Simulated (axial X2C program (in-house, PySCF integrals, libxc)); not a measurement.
**IS: bond curves with and without spin–orbit coupling**

Aim: find the lowest determinant of IS, scan the bond at several levels and fit the constants, once spin-free and once with spin–orbit coupling.

Method: all-electron X2C, I dyall-cv3z, S dyall-av3z; program: an in-house X2C program for linear molecules on PySCF integrals.

All values are calculated.

### Step 1. Input

The input, task.json:

```json
{"zs": [53, 16], "q": 0, "bas": ["dyall-cv3z", "dyall-av3z"], "levels": ["PBE0", "HF", "LDA"], "cc": true, "r0": 2.36, "thr": -2.0, "nmax": 90, "npts": 10, "nst": 2, "ntry": 6}
```

Keys: zs atomic numbers; q charge; bas basis sets; levels methods (HF also brings MP2); cc coupled cluster on or off; r0 starting distance in Å; thr threshold in hartree for freezing inner shells (an s shell follows its p shell); nmax most natural virtual spinors; npts points asked for on the curve; nst determinants followed; ntry starts of the search.

Run with:

```
> python so2c.py task.json out
```

Spin-free means the one-electron spin-free X2C Hamiltonian; two-component (2c) means X2C with spin–orbit coupling and atomic mean-field two-electron Coulomb and Gaunt terms. Basis: I dyall-cv3z contracted to [11s12p8d4f1g], S dyall-av3z contracted to [9s8p3d2f]; Gaussian nuclei, density fitting. Masses: I 126.904 u, S 31.972 u.

Notation: σ, π±, δ± give the projection m of an orbital's angular momentum (0, ±1, ±2), α and β its spin, Λ and M_S the sums; ω is the projection of a spinor's total angular momentum and Ω the sum. Logs are in hartree.

The results follow Hamiltonian by Hamiltonian and level by level.

### Step 2. State search with PBE0

Determinants are compared with PBE0 at 2.360 Å.

Spin-free determinants:

```csv
ΔE (eV),state,open shells
0.00,"M_S = 1/2, Λ = 1","beyond closed shells: π+α, π+β, π-α"
1.85,"M_S = 3/2, Λ = 0","beyond closed shells: σα, π+α, π-α"
2.29,"M_S = 1/2, Λ = 0","beyond closed shells: σβ, π+α, π-α"
2.80,"M_S = 1/2, Λ = 0","beyond closed shells: σα, π+β, π-α"
2.80,"M_S = 1/2, Λ = 2","beyond closed shells: σα, π+α, π+β"
```

Two-component determinants:

```json
{"ΔE (eV)": "0.00", "state": "Ω = 3/2", "open shells": "excess of +ω over −ω: ω = 3/2"}
{"ΔE (eV)": "0.20", "state": "Ω = 1/2", "open shells": "excess of +ω over −ω: ω = 1/2"}
{"ΔE (eV)": "2.39", "state": "Ω = 1/2", "open shells": "excess of +ω over −ω: 2 × ω = -1/2, ω = 3/2"}
{"ΔE (eV)": "2.64", "state": "Ω = 1/2", "open shells": "excess of +ω over −ω: ω = 1/2"}
{"ΔE (eV)": "2.85", "state": "Ω = 5/2", "open shells": "excess of +ω over −ω: 2 × ω = 1/2, ω = 3/2"}
{"ΔE (eV)": "3.82", "state": "Ω = 7/2", "open shells": "excess of +ω over −ω: ω = 1/2, 2 × ω = 3/2"}
{"ΔE (eV)": "4.25", "state": "Ω = 5/2", "open shells": "excess of +ω over −ω: ω = -1/2, 2 × ω = 3/2"}
```

### Step 3. PBE0, spin-free

State followed: M_S = 1/2, Λ = 1 (beyond closed shells: π+α, π+β, π-α). The scan is laid around 2.306 Å, a first estimate of the minimum, and this SCF restarts from the orbitals of the search.

The SCF at the reference distance of 2.306 Å:

```text
spin-free X2C-1e  PBE0
basis functions 186  fitting functions 946  grid points 5081
iter        total energy     max residual
   1      -7512.750870326     9.16e+00
   2      -7514.294454148     3.09e+00
   3      -7514.448374179     2.57e-01
   4      -7514.474740657     3.27e-01
   5      -7514.487311110     6.43e-02
   6      -7514.487805138     7.88e-02
   7      -7514.490160233     6.72e-03
   8      -7514.490185955     7.18e-03
   9      -7514.490198043     5.75e-04
  10      -7514.490198305     1.76e-04
  11      -7514.490198378     1.29e-04
  12      -7514.490198389     9.37e-05
  13      -7514.490198390     2.20e-05
  14      -7514.490198390     1.67e-05
converged
one-electron -10692.72860474  Coulomb 3192.19800823  exact exchange -51.35365548  xc functional -157.20363715  nuclear repulsion 194.59769075
```

Along the bond, energies from the lowest point:

```csv
R (Å),E (eV),μ (D),HOMO (eV),LUMO (eV),iterations
2.006,1.1389,-1.37,-6.08,-4.10,24
2.099,0.4619,-1.36,-6.28,-4.27,20
2.168,0.1796,-1.31,-6.42,-4.39,18
2.237,0.0373,-1.25,-6.55,-4.50,18
2.306,0.0000,-1.16,-6.67,-4.59,14
2.387,0.0533,-1.04,-6.81,-4.70,19
2.467,0.1798,-0.91,-6.94,-4.79,18
2.571,0.4119,-0.74,-7.09,-4.89,20
2.698,0.7533,-0.53,-7.24,-4.98,20
2.882,1.2806,-0.27,-7.42,-5.06,22
```

Dipoles are positive if S is the positive end.

Outer orbitals at the reference distance:

```json
{"symmetry": "σα", "occupied": "yes", "ε (eV)": "-21.94", "atomic character": "44% S s, 39% I s, 7% S p"}
{"symmetry": "σβ", "occupied": "yes", "ε (eV)": "-21.49", "atomic character": "45% I s, 36% S s, 8% S p"}
{"symmetry": "σα", "occupied": "yes", "ε (eV)": "-18.29", "atomic character": "42% S s, 38% I s, 8% I p"}
{"symmetry": "σβ", "occupied": "yes", "ε (eV)": "-17.53", "atomic character": "49% S s, 31% I s, 10% I p"}
{"symmetry": "σα", "occupied": "yes", "ε (eV)": "-10.80", "atomic character": "45% S p, 43% I p, 6% S s"}
{"symmetry": "σβ", "occupied": "yes", "ε (eV)": "-10.55", "atomic character": "44% S p, 43% I p, 8% S s"}
{"symmetry": "π+α", "occupied": "yes", "ε (eV)": "-9.77", "atomic character": "49% I p, 46% S p, 3% S d"}
{"symmetry": "π-α", "occupied": "yes", "ε (eV)": "-9.77", "atomic character": "49% I p, 46% S p, 3% S d"}
{"symmetry": "π+β", "occupied": "yes", "ε (eV)": "-9.34", "atomic character": "59% I p, 35% S p, 4% S d"}
{"symmetry": "π-β", "occupied": "yes", "ε (eV)": "-8.92", "atomic character": "68% I p, 25% S p, 5% S d"}
{"symmetry": "π-α", "occupied": "yes", "ε (eV)": "-7.35", "atomic character": "50% S p, 41% I p, 3% S d"}
{"symmetry": "π+α", "occupied": "yes", "ε (eV)": "-7.35", "atomic character": "50% S p, 41% I p, 3% S d"}
{"symmetry": "π+β", "occupied": "yes", "ε (eV)": "-6.67", "atomic character": "61% S p, 31% I p, 4% I d"}
{"symmetry": "π-β", "occupied": "no", "ε (eV)": "-4.59", "atomic character": "70% S p, 22% I p, 5% I d"}
{"symmetry": "σα", "occupied": "no", "ε (eV)": "-2.39", "atomic character": "34% I p, 33% S p, 14% I d"}
{"symmetry": "σβ", "occupied": "no", "ε (eV)": "-2.16", "atomic character": "34% S p, 32% I p, 15% I d"}
{"symmetry": "σα", "occupied": "no", "ε (eV)": "0.50", "atomic character": "70% S s, 12% S p, 7% S d"}
```

PBE0 fields in the half plane through the axis: z from -2.4 to 4.5 Å across, distance from the axis 0.15 to 2.25 Å upwards; I lies at z = 0 and S at z = 2.306 Å; the ELF is damped to zero where the density is low.

log10 density (e/bohr³). Ten even steps from '0' (-4.55 ) to '9' (1.84 ):
```
001122222222222222211000
011223333333222332221100
012233344433333333332210
112334444444444444433211
122344555554444555443221
123345566655555555543321
123445677765555666544321
123445689865556886554321
```

ELF. Ten even steps from '0' (0.00 ) to '9' (0.90 ):
```
000012344310000011100000
000135677531001244320000
001257898752013577642000
001468999873225899863100
002478987775357999975200
002577532246568899985200
002465268624775013985200
002464468643770991685200
```

Re = 2.301 Å, ωe = 419 cm⁻¹, ωexe = 1.33 cm⁻¹, Be = 0.1247 cm⁻¹, De = 2.44 eV, μ = -1.17 D.

### Step 4. HF, spin-free

Output at 2.306 Å:

```text
spin-free X2C-1e  HF
basis functions 186  fitting functions 946  grid points 5081
iter        total energy     max residual
   1      -7511.347527679     3.51e-01
   2      -7511.373518981     1.19e-02
   3      -7511.375599089     2.16e-02
   4      -7511.376572065     1.18e-02
   5      -7511.376900451     2.42e-03
   6      -7511.376983050     2.65e-03
   7      -7511.376993850     7.50e-04
   8      -7511.376995501     1.63e-04
   9      -7511.376995854     1.96e-04
  10      -7511.376996015     5.99e-05
  11      -7511.376996107     6.14e-05
  12      -7511.376996148     5.10e-05
  13      -7511.376996156     1.36e-05
  14      -7511.376996157     2.08e-06
converged
one-electron -10691.61939820  Coulomb 3191.14542478  exact exchange -205.50071348  xc functional 0.00000000  nuclear repulsion 194.59769075
```

Re = 2.339 Å, ωe = 400 cm⁻¹, Be = 0.1207 cm⁻¹, De = 0.599 eV, μ = -0.43 D.

### Step 5. LDA, spin-free

Output at 2.306 Å:

```text
spin-free X2C-1e  LDA
basis functions 186  fitting functions 946  grid points 5081
iter        total energy     max residual
   1      -7507.107140616     1.40e+00
   2      -7507.125583923     1.80e-02
   3      -7507.125751337     2.24e-02
   4      -7507.125796466     1.53e-02
   5      -7507.125802031     2.78e-03
   6      -7507.125806453     2.46e-03
   7      -7507.125806746     7.52e-04
   8      -7507.125806953     2.46e-04
   9      -7507.125806956     8.75e-05
  10      -7507.125806957     3.29e-06
converged
one-electron -10692.04048955  Coulomb 3191.37505906  exact exchange 0.00000000  xc functional -201.05806722  nuclear repulsion 194.59769075
```

Re = 2.296 Å, ωe = 419 cm⁻¹, ωexe = 1.3 cm⁻¹, Be = 0.1252 cm⁻¹, De = 3.44 eV, μ = -1.37 D.

### Step 6. MP2 and beyond, spin-free

Correlated methods: 13 electrons correlated (frozen shells, counted by type: I 4 s, 3 p, 2 d; S 2 s, 1 p), 245 virtual spinors in MP2, 90 natural virtuals in coupled cluster.

Output of the correlated part at 2.306 Å:

```text
correlated 13  virtual 245  natural virtual 90  E(MP2) -0.296982523  MP2 remainder -0.012174831
iter   CCSD correlation   residual
   1     -0.306662030   1.25e-01
   2     -0.315757816   4.80e-02
   3     -0.317568559   2.39e-02
   4     -0.317929212   1.40e-02
   5     -0.318212739   7.28e-03
   6     -0.318252244   2.58e-03
   7     -0.318263887   7.35e-04
   8     -0.318266957   2.29e-04
   9     -0.318264721   7.70e-05
  10     -0.318265209   2.81e-05
  11     -0.318265036   9.37e-06
  12     -0.318265186   3.67e-06
  13     -0.318265186   1.43e-06
(T) -0.014933329  T1 0.0385  D1 0.1299  max T2 0.096
```

T1 in the output is the amplitude norm over the root of the electron number; divide by √2 for the Lee–Taylor value.

MP2: No constants are quoted: the points don't follow one smooth fit.

CCSD: Re = 2.331 Å, ωe = 392 cm⁻¹, Be = 0.1215 cm⁻¹, De = 2.00 eV. T1 at Re = 0.027 (Lee–Taylor, the printed value over √2).

CCSD(T): Re = 2.333 Å, ωe = 390 cm⁻¹, Be = 0.1213 cm⁻¹, De = 2.16 eV. T1 at Re = 0.027 (Lee–Taylor, the printed value over √2).

### Step 7. A higher determinant, spin-free

State: M_S = 3/2, Λ = 0 (beyond closed shells: σα, π+α, π-α).

Output at the reference distance:

```text
spin-free X2C-1e  PBE0
basis functions 186  fitting functions 946  grid points 5081
iter        total energy     max residual
   1      -7512.550645034     9.04e+00
   2      -7513.730404421     6.26e+00
   3      -7514.308788974     6.56e-01
   4      -7514.370401594     3.39e-01
   5      -7514.389016700     3.37e-01
   6      -7514.407006845     9.36e-02
   7      -7514.413064896     1.18e-01
   8      -7514.414093054     2.70e-02
   9      -7514.414242169     4.31e-03
  10      -7514.414265656     3.83e-03
  11      -7514.414273355     9.56e-04
  12      -7514.414274014     6.30e-04
  13      -7514.414274142     2.58e-04
  14      -7514.414274159     1.20e-04
  15      -7514.414274161     2.91e-05
  16      -7514.414274161     5.38e-06
converged
one-electron -10692.99638787  Coulomb 3192.56879548  exact exchange -51.36031776  xc functional -157.22405476  nuclear repulsion 194.59769075
```

```csv
R (Å),E above the lowest PBE0 point (eV)
2.006,4.482
2.099,3.416
2.168,2.833
2.237,2.392
2.306,2.066
2.387,1.801
2.467,1.632
2.571,1.522
2.698,1.504
```

No constants are quoted: the lowest point is the long end of the scan.

### Step 8. The spin-free curves together

Energy (eV) of the followed determinant, spin-free, from each level's lowest point:

```csv
R (Å),PBE0,HF,MP2,CCSD,CCSD(T),LDA
2.006,1.139,1.347,1.164,n/a,n/a,1.088
2.099,0.462,0.602,0.478,0.563,0.569,0.435
2.168,0.180,0.271,0.192,0.245,0.249,0.165
2.237,0.037,0.081,0.045,0.069,0.072,0.031
2.306,0.000,0.000,0.000,0.000,0.000,0.000
2.387,0.053,0.008,0.041,0.017,0.014,0.059
2.467,0.180,0.094,0.159,0.108,0.102,0.189
2.571,0.412,0.266,0.472,0.306,0.295,0.425
2.698,0.753,0.444,0.987,n/a,n/a,0.771
2.882,1.281,0.593,1.486,n/a,n/a,1.311
```

(Part 1 of 2 ends here.)

Run times: 13 timed runs behind this (inputs of 2 atoms) took 3.2 to 57 s of wall time each (median 8.8 s), on one thread of Intel Xeon Platinum 8581C (Emerald Rapids). The hosts were shared, so the times are rough.
